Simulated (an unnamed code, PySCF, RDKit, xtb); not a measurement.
# Si2NH6OF: a search for the lowest isomer, part 2 of 2

Task: start from the formula Si2NH6OF, draw up candidate structures, narrow them down in stages, and characterise the one that lies lowest at 298.15 K.

xtb, the unnamed code and PySCF; isolated molecules.

## (12) Putting it together

Energies in kcal/mol from c842a; G adds the thermal terms to the CCSD(T)/def2-SVP + MP2/def2-TZVPP - MP2/def2-SVP energy. The columns left of the relaxed level are at the tight-binding geometries.

```csv
label,SMILES,spin,GFN2-xTB,HF/STO-3G,r2SCAN-D4/def2-SVP,PBE0-D3(BJ)/def2-SVP,HF/def2-SVP,MP2/def2-SVP,CCSD(T)/def2-SVP + MP2/def2-TZVPP - MP2/def2-SVP,G,share at equilibrium,T1
c842a,N[Si@H](F)O[SiH3],singlet,0.0,0.0,0.0,0.0,0.0,0.0,0.0,0.0,74.0 %,0.011
c842b,N[Si@H](F)O[SiH3],singlet,-1.1,0.1,0.5,0.5,1.1,0.5,0.2,0.7,23.5 %,0.011
c685b,N[SiH2]O[SiH2]F,singlet,-2.4,2.8,1.8,1.6,2.6,1.4,1.3,2.0,2.5 %,0.012
```

Lowest found: c842a, `N[Si@H](F)O[SiH3]`, a singlet of point group C1. Bond lengths: F1–Si4 1.630 Å, N2–Si4 1.697 Å, O3–Si4 1.644 Å, O3–Si5 1.663 Å, N2–H6 1.013 Å, N2–H7 1.012 Å, Si4–H8 1.479 Å, Si5–H9 1.493 Å, Si5–H10 1.492 Å, Si5–H11 1.489 Å. Some angles: F1–Si4–N2 114.1°, F1–Si4–O3 105.1°, N2–Si4–O3 108.3°, Si4–O3–Si5 140.7°, F1–Si4–H8 105.8°, N2–Si4–H8 110.3°, O3–Si4–H8 113.3°, Si4–N2–H6 121.6°, Si4–N2–H7 121.9°, O3–Si5–H9 110.6°.

```xyz
11

F     0.3304    1.3211   -0.3423
N    -0.5897    3.2446   -2.1449
O    -1.8088    0.8607   -1.7444
Si   -0.9699    2.0577   -0.9929
Si   -1.9371   -0.7976   -1.7735
H    -0.3098    2.9990   -3.0869
H    -0.2775    4.1693   -1.8766
H    -1.7003    2.6612    0.1426
H    -2.0545   -1.3404   -0.3876
H    -0.7435   -1.3987   -2.4375
H    -3.1609   -1.1445   -2.5483
```

## (13) Density, orbitals and dipole (PBE0/def2-TZVPD)

Input file input.yaml:

```yaml
crystal:
  periodic: [false, false, false]
  atoms:
    - symbol: F
      position_ang: [0.330431, 1.321140, -0.342340]
    - symbol: N
      position_ang: [-0.589686, 3.244557, -2.144946]
    - symbol: O
      position_ang: [-1.808837, 0.860655, -1.744424]
    - symbol: Si
      position_ang: [-0.969865, 2.057720, -0.992857]
    - symbol: Si
      position_ang: [-1.937137, -0.797634, -1.773536]
    - symbol: H
      position_ang: [-0.309767, 2.999050, -3.086899]
    - symbol: H
      position_ang: [-0.277500, 4.169299, -1.876638]
    - symbol: H
      position_ang: [-1.700295, 2.661237, 0.142645]
    - symbol: H
      position_ang: [-2.054492, -1.340395, -0.387570]
    - symbol: H
      position_ang: [-0.743455, -1.398710, -2.437485]
    - symbol: H
      position_ang: [-3.160943, -1.144506, -2.548279]
basis:
  gaussian: {orbitals: def2-TZVPD}
output: {forces: true, orbitals: {seedname: orbitals}}
hamiltonian: {xc: {name: PBE0}}
```

On the command line:

```sh
$ dft run input.yaml --threads 2 --pin off --max-ram 4350MiB --events-out events.jsonl --progress --plain --runs-dir runs
```

The log of the run, cut to the lines that bear on the results:

```text
Warning: RAYON_NUM_THREADS=2 ignored (pool sized by the plan → 2); use --threads N
Functional definition: PBE0
  name "PBE0"
[...]
1458 factors; their error is unknown
[...]
mean field -22102.22968946 eV, -812.2419596584 hartree, gradient 5.8e-5 eV, S^2 0.000000; 0 other end points of the search recorded, 0 dependent functions left out
[...]
reference -22102.22973329 eV, -812.2419612691 hartree; 29, 29 occupied and 228, 228 virtual orbitals, 1458 factors
[...]
Atom 6 at    -0.277500     4.169299    -1.876638 Å, force    -0.073038    -0.257660    -0.077097 eV/Å
Atom 7 at    -1.700295     2.661237     0.142645 Å, force     0.069814    -0.048476    -0.100291 eV/Å
Atom 8 at    -2.054492    -1.340395    -0.387570 Å, force     0.011880     0.073485    -0.128035 eV/Å
Atom 9 at    -0.743455    -1.398710    -2.437485 Å, force    -0.105258     0.082197     0.059264 eV/Å
Atom 10 at    -3.160943    -1.144506    -2.548279 Å, force     0.101220     0.064744     0.062806 eV/Å
Dipole moment:    -0.012094     0.255752    -0.213503 e Å
```

It took 11 s on 2 threads of Arm Neoverse V1, shared host; peak memory 0.8 GiB.

## (14) Frequencies after a tight-binding relaxation (GFN2-xTB)

Input file start.xyz:

```xyz
11
c842a
F      0.330431     1.321140    -0.342340
N     -0.589686     3.244557    -2.144946
O     -1.808837     0.860655    -1.744424
Si    -0.969865     2.057720    -0.992857
Si    -1.937137    -0.797634    -1.773536
H     -0.309767     2.999050    -3.086899
H     -0.277500     4.169299    -1.876638
H     -1.700295     2.661237     0.142645
H     -2.054492    -1.340395    -0.387570
H     -0.743455    -1.398710    -2.437485
H     -3.160943    -1.144506    -2.548279
```

On the command line:

```sh
$ xtb start.xyz --gfn 2 --ohess tight
```

The log of the run, cut to the lines that bear on the results:

```text
[...]
         ::                     SUMMARY                     ::
         :::::::::::::::::::::::::::::::::::::::::::::::::::::
         :: total energy             -18.436186244368 Eh    ::
         :: gradient norm              0.000243026541 Eh/a0 ::
         :: HOMO-LUMO gap              5.831247973473 eV    ::
         ::.................................................::
         :: SCC energy               -18.573043268364 Eh    ::
         :: -> isotropic ES            0.073161524838 Eh    ::
         :: -> anisotropic ES          0.001286874114 Eh    ::
         :: -> anisotropic XC         -0.000899474058 Eh    ::
         :: -> dispersion             -0.006777569828 Eh    ::
         :: repulsion energy           0.136857023996 Eh    ::
         :: add. restraining           0.000000000000 Eh    ::
         :: total charge              -0.000000000000 e     ::
         :::::::::::::::::::::::::::::::::::::::::::::::::::::
[...]
          | TOTAL ENERGY              -18.436186244369 Eh   |
          | TOTAL ENTHALPY            -18.361492512785 Eh   |
          | TOTAL FREE ENERGY         -18.405082001721 Eh   |
          | GRADIENT NORM               0.000242979542 Eh/α |
[...]
```

## (15) Electronic excitations (TD-CAM-B3LYP/def2-SVPD)

An in-house driver calls PySCF's response routines at TD-CAM-B3LYP/def2-SVPD; it has no typed input.

The log of the run:

```text
coarse grid: 10208 points
cycle   1  E = -811.9443111082  dE =  2.816e-01  |g| = 8.777e-01  |ddm| = 3.935e+00
cycle   2  E = -811.8532075676  dE =  9.110e-02  |g| = 1.153e+00  |ddm| = 1.979e+00
cycle   3  E = -812.0879725464  dE = -2.348e-01  |g| = 7.809e-02  |ddm| = 9.591e-01
cycle   4  E = -812.0888211263  dE = -8.486e-04  |g| = 4.716e-02  |ddm| = 1.335e-01
cycle   5  E = -812.0892410386  dE = -4.199e-04  |g| = 6.976e-03  |ddm| = 4.978e-02
cycle   6  E = -812.0892497436  dE = -8.705e-06  |g| = 2.319e-03  |ddm| = 1.497e-02
final grid: 89888 points
cycle   7  E = -812.1946053130  dE = -9.952e-06  |g| = 2.446e-03  |ddm| = 2.962e-02
cycle   8  E = -812.1946046053  dE =  7.077e-07  |g| = 3.285e-03  |ddm| = 6.128e-03
cycle   9  E = -812.1946064025  dE = -1.797e-06  |g| = 1.428e-04  |ddm| = 2.471e-03
cycle  10  E = -812.1946064072  dE = -4.741e-09  |g| = 9.994e-05  |ddm| = 5.734e-04
cycle  11  E = -812.1946064092  dE = -1.995e-09  |g| = 2.485e-05  |ddm| = 1.280e-04
cycle  12  E = -812.1946064094  dE = -1.332e-10  |g| = 4.621e-06  |ddm| = 4.675e-05
converged SCF energy = -812.1946064094

Static polarisability (au): isotropic 61.885, principal 56.467 59.909 69.278

Singlet excitations
state   eV       nm        f      main configurations
  1   7.1501    173.4   0.04538   H->L 0.52, H->L+1 0.27, H->L+2 0.15
  2   7.7404    160.2   0.00037   H-1->L 0.71, H-1->L+1 0.21
  3   7.8382    158.2   0.00179   H-2->L 0.37, H->L+1 0.19, H->L 0.18
  4   8.1250    152.6   0.00253   H-2->L 0.32, H->L 0.15, H->L+1 0.12
  5   8.5492    145.0   0.00318   H->L+4 0.28, H->L+8 0.23, H->L+3 0.12
  6   8.7410    141.8   0.10040   H-1->L+2 0.38, H-1->L+1 0.36
  7   8.7792    141.2   0.05186   H->L+3 0.24, H->L+2 0.19, H-2->L+2 0.10
  8   8.9285    138.9   0.02423   H-2->L+2 0.35, H->L+3 0.18, H-2->L+1 0.16

Triplet excitations (Tamm-Dancoff, eV): 6.7219 7.3217 7.4575
```

The roots found:

```csv
excited state,energy (eV),strength
1,7.150,0.0454
2,7.740,0.0004
3,7.838,0.0018
4,8.125,0.0025
5,8.549,0.0032
6,8.741,0.1004
7,8.779,0.0519
8,8.928,0.0242
```

## (16) NMR shieldings (GIAO PBE0/pcSseg-1)

An in-house driver calls PySCF's response routines at GIAO PBE0/pcSseg-1; it has no typed input.

The log of the run:

```text
coarse grid: 10208 points
cycle   1  E = -811.8747546894  dE =  3.308e-01  |g| = 9.212e-01  |ddm| = 2.970e+00
cycle   2  E = -811.6822562449  dE =  1.925e-01  |g| = 1.392e+00  |ddm| = 1.477e+00
cycle   3  E = -812.0174812574  dE = -3.352e-01  |g| = 1.166e-01  |ddm| = 9.858e-01
cycle   4  E = -812.0195161815  dE = -2.035e-03  |g| = 5.488e-02  |ddm| = 1.032e-01
cycle   5  E = -812.0200155141  dE = -4.993e-04  |g| = 6.870e-03  |ddm| = 3.335e-02
cycle   6  E = -812.0200212485  dE = -5.734e-06  |g| = 2.475e-03  |ddm| = 5.901e-03
final grid: 89888 points
cycle   7  E = -812.0596488069  dE = -1.062e-05  |g| = 8.955e-03  |ddm| = 1.178e-02
cycle   8  E = -812.0596272946  dE =  2.151e-05  |g| = 1.432e-02  |ddm| = 1.283e-02
cycle   9  E = -812.0596617488  dE = -3.445e-05  |g| = 5.444e-04  |ddm| = 8.349e-03
cycle  10  E = -812.0596617948  dE = -4.606e-08  |g| = 1.936e-04  |ddm| = 4.717e-04
cycle  11  E = -812.0596618018  dE = -6.958e-09  |g| = 4.416e-05  |ddm| = 1.375e-04
cycle  12  E = -812.0596618021  dE = -3.497e-10  |g| = 6.351e-06  |ddm| = 3.703e-05
converged SCF energy = -812.0596618021

GIAO shielding tensors (ppm)
atom      isotropic    diamagn.    paramagn.     s11        s22        s33       span
  0 F      301.611     478.531    -176.921    255.304    276.708    372.821    117.517
  1 N      232.102     318.743     -86.640    205.099    219.456    271.752     66.653
  2 O      298.005     400.279    -102.274    262.876    292.523    338.617     75.741
  3 Si     396.938     880.408    -483.469    372.091    388.477    430.248     58.157
  4 Si     388.836     878.723    -489.887    347.526    355.627    463.355    115.829
  5 H       30.099      29.779       0.320     23.402     26.323     40.572     17.171
  6 H       30.249      28.130       2.119     23.888     25.493     41.366     17.478
  7 H       26.793      29.493      -2.700     23.447     24.072     32.859      9.411
  8 H       26.194      30.595      -4.401     22.952     24.670     30.960      8.007
  9 H       26.220      30.151      -3.931     22.854     24.765     31.041      8.187
 10 H       26.357      27.427      -1.071     23.133     24.582     31.356      8.224
```

Isotropic shieldings, averaged over atoms that the bond graph makes equivalent (absolute, not shifts):

```csv
atoms,shielding (ppm)
F1,301.6
N2,232.1
O3,298.0
Si4,396.9
Si5,388.8
"H6, H7",30.17
H8,26.79
"H9, H10, H11",26.26
```

## (17) The cation at the same geometry (PBE0/def2-TZVPD)

Input file input.yaml:

```yaml
crystal:
  periodic: [false, false, false]
  atoms:
    - {symbol: F, position_ang: [0.330431, 1.321140, -0.342340]}
    - {symbol: N, position_ang: [-0.589686, 3.244557, -2.144946]}
    - {symbol: O, position_ang: [-1.808837, 0.860655, -1.744424]}
    - {symbol: Si, position_ang: [-0.969865, 2.057720, -0.992857]}
    - {symbol: Si, position_ang: [-1.937137, -0.797634, -1.773536]}
    - {symbol: H, position_ang: [-0.309767, 2.999050, -3.086899]}
    - {symbol: H, position_ang: [-0.277500, 4.169299, -1.876638]}
    - {symbol: H, position_ang: [-1.700295, 2.661237, 0.142645]}
    - {symbol: H, position_ang: [-2.054492, -1.340395, -0.387570]}
    - {symbol: H, position_ang: [-0.743455, -1.398710, -2.437485]}
    - {symbol: H, position_ang: [-3.160943, -1.144506, -2.548279]}
basis:
  gaussian: {orbitals: def2-TZVPD}
total_charge: 1
magnetization: {spin_polarized: true, initial_magnetization: 1}
hamiltonian: {xc: pbe0}
```

On the command line:

```sh
$ dft run input.yaml --threads 2 --pin off --max-ram 4350MiB --events-out events.jsonl --progress --plain --runs-dir runs
```

The log of the run, cut to the lines that bear on the results:

```text
Warning: RAYON_NUM_THREADS=2 ignored (pool sized by the plan → 2); use --threads N
[... 2 set-up lines as earlier in the session ...]
[...]
1458 factors; their error is unknown
[...]
mean field -22091.89712399 eV, -811.8622448808 hartree, gradient 6.0e-6 eV, S^2 0.757835; 3 other end points of the search recorded, 0 dependent functions left out
reference -22091.89716816 eV, -811.8622465043 hartree; 29, 28 occupied and 228, 229 virtual orbitals, 1458 factors
Total energy: -22091.89716816 eV, -811.8622465043 hartree
```

Run time: 47 s. Hardware: 2 threads of Arm Neoverse V1, shared host; peak memory 1.4 GiB.

Difference from the parent: 10.33 eV.

## (18) The anion at the same geometry (PBE0/def2-TZVPD)

Input file input.yaml:

```yaml
crystal:
  periodic: [false, false, false]
  atoms:
    - symbol: F
      position_ang: [0.330431, 1.321140, -0.342340]
    - symbol: N
      position_ang: [-0.589686, 3.244557, -2.144946]
    - symbol: O
      position_ang: [-1.808837, 0.860655, -1.744424]
    - symbol: Si
      position_ang: [-0.969865, 2.057720, -0.992857]
    - symbol: Si
      position_ang: [-1.937137, -0.797634, -1.773536]
    - symbol: H
      position_ang: [-0.309767, 2.999050, -3.086899]
    - symbol: H
      position_ang: [-0.277500, 4.169299, -1.876638]
    - symbol: H
      position_ang: [-1.700295, 2.661237, 0.142645]
    - symbol: H
      position_ang: [-2.054492, -1.340395, -0.387570]
    - symbol: H
      position_ang: [-0.743455, -1.398710, -2.437485]
    - symbol: H
      position_ang: [-3.160943, -1.144506, -2.548279]
basis:
  gaussian:
    orbitals: def2-TZVPD
scf:
  lower_state_search: off
hamiltonian:
  xc: pbe0
total_charge: -1
magnetization:
  spin_polarized: true
  initial_magnetization: 1
```

On the command line:

```sh
$ dft run input.yaml --threads 2 --pin off --max-ram 4350MiB --events-out events.jsonl --progress --plain --runs-dir runs
```

The log of the run, cut to the lines that bear on the results:

```text
Warning: RAYON_NUM_THREADS=2 ignored (pool sized by the plan → 2); use --threads N
[... 2 set-up lines as earlier in the session ...]
[...]
1458 factors; their error is unknown
[...]
mean field -22101.28096154 eV, -812.2070945502 hartree, gradient 9.4e-6 eV, S^2 0.750495; 0 other end points of the search recorded, 0 dependent functions left out
reference -22101.28100697 eV, -812.2070962197 hartree; 30, 29 occupied and 227, 228 virtual orbitals, 1458 factors
Total energy: -22101.28100697 eV, -812.2070962197 hartree
Checks for a lower state left out: stability, starts, cluster_reference, orbital_swaps, neighbouring_geometries, increment
```

It took 19 s on 2 threads of Arm Neoverse V1, shared host; peak memory 0.97 GiB.

Parent less the species with the added electron: -0.95 eV. The extra electron isn't bound at this geometry, so the number measures the basis, not the molecule.

## (19) The triplet at the same geometry (PBE0/def2-TZVPD)

Input file input.yaml:

```yaml
crystal:
  periodic: [false, false, false]
  atoms:
    - {symbol: F, position_ang: [0.330431, 1.321140, -0.342340]}
    - {symbol: "N", position_ang: [-0.589686, 3.244557, -2.144946]}
    - {symbol: O, position_ang: [-1.808837, 0.860655, -1.744424]}
    - {symbol: Si, position_ang: [-0.969865, 2.057720, -0.992857]}
    - {symbol: Si, position_ang: [-1.937137, -0.797634, -1.773536]}
    - {symbol: H, position_ang: [-0.309767, 2.999050, -3.086899]}
    - {symbol: H, position_ang: [-0.277500, 4.169299, -1.876638]}
    - {symbol: H, position_ang: [-1.700295, 2.661237, 0.142645]}
    - {symbol: H, position_ang: [-2.054492, -1.340395, -0.387570]}
    - {symbol: H, position_ang: [-0.743455, -1.398710, -2.437485]}
    - {symbol: H, position_ang: [-3.160943, -1.144506, -2.548279]}
basis:
  gaussian: {orbitals: def2-TZVPD}
magnetization: {spin_polarized: true, initial_magnetization: 2}
hamiltonian: {xc: pbe0}
```

On the command line:

```sh
$ dft run input.yaml --threads 2 --pin off --max-ram 4350MiB --events-out events.jsonl --progress --plain --runs-dir runs
```

The log of the run, cut to the lines that bear on the results:

```text
Warning: RAYON_NUM_THREADS=2 ignored (pool sized by the plan → 2); use --threads N
[... 2 set-up lines as earlier in the session ...]
[...]
1458 factors; their error is unknown
[...]
mean field -22095.80232886 eV, -812.0057585129 hartree, gradient 1.7e-6 eV, S^2 2.003334; 12 other end points of the search recorded, 0 dependent functions left out
reference -22095.80238463 eV, -812.0057605625 hartree; 30, 28 occupied and 227, 229 virtual orbitals, 1458 factors
Total energy: -22095.80238463 eV, -812.0057605625 hartree
```

Wall time 2.1 min (2 threads of Arm Neoverse V1, shared host); peak memory 1.5 GiB.

It lies 6.43 eV above the singlet.

## (20) Outcome

The summary covers parts 1 to 2.

```
                                                       quantity                                                                       value
                                         lowest structure found                                              N[Si@H](F)O[SiH3], singlet, C1
                                                  next finalist                        N[Si@H](F)O[SiH3], singlet, 0.7 kcal/mol higher in G
                      share at equilibrium, among the finalists                                                                      74.0 %
                                                         funnel  108 starts, 101 minima at GFN2-xTB, 11 screening runs, 6 relaxed, 3 ranked
harmonic wavenumbers, lowest and highest (PBE0-D3(BJ)/def2-SVP)                                                            41 and 3735 cm⁻¹
                            rotational constants, same geometry                                               0.1949, 0.05977, 0.05023 cm⁻¹
                                dipole moment (PBE0/def2-TZVPD)                                                                      1.60 D
                                  HOMO energy (PBE0/def2-TZVPD)                                                                    -8.15 eV
                                  LUMO energy (PBE0/def2-TZVPD)                                                                    -0.14 eV
                                HOMO–LUMO gap (PBE0/def2-TZVPD)                                                                     8.01 eV
                     lowest excitation (TD-CAM-B3LYP/def2-SVPD)                                                         7.15 eV (f = 0.045)
                   strongest of the states computed, same level                                                         8.74 eV (f = 0.100)
            lowest triplet excitation, same level, Tamm-Dancoff                                                                     6.72 eV
                                     vertical ionisation energy                                                                    10.33 eV
                                     vertical electron affinity                          -0.95 eV (unbound: the value depends on the basis)
                                  vertical triplet less singlet                                                                    +6.43 eV
```

In words: The lowest structure found is `N[Si@H](F)O[SiH3]`. The next finalist is drawn with the same bonds. At 0.7 kcal/mol the two aren't resolved. HF/STO-3G, r2SCAN-D4/def2-SVP, PBE0-D3(BJ)/def2-SVP, HF/def2-SVP and MP2/def2-SVP already put its bonding pattern lowest among the structures in one piece; GFN2-xTB favours the singlet N[SiH2]O[SiH2]F. One minimum inside the window was never screened. The search is not exhaustive (a finite list of starts, one conformer a finalist), so a lower isomer can't be ruled out. Patterns outside the rules of the enumeration were met only by chance.
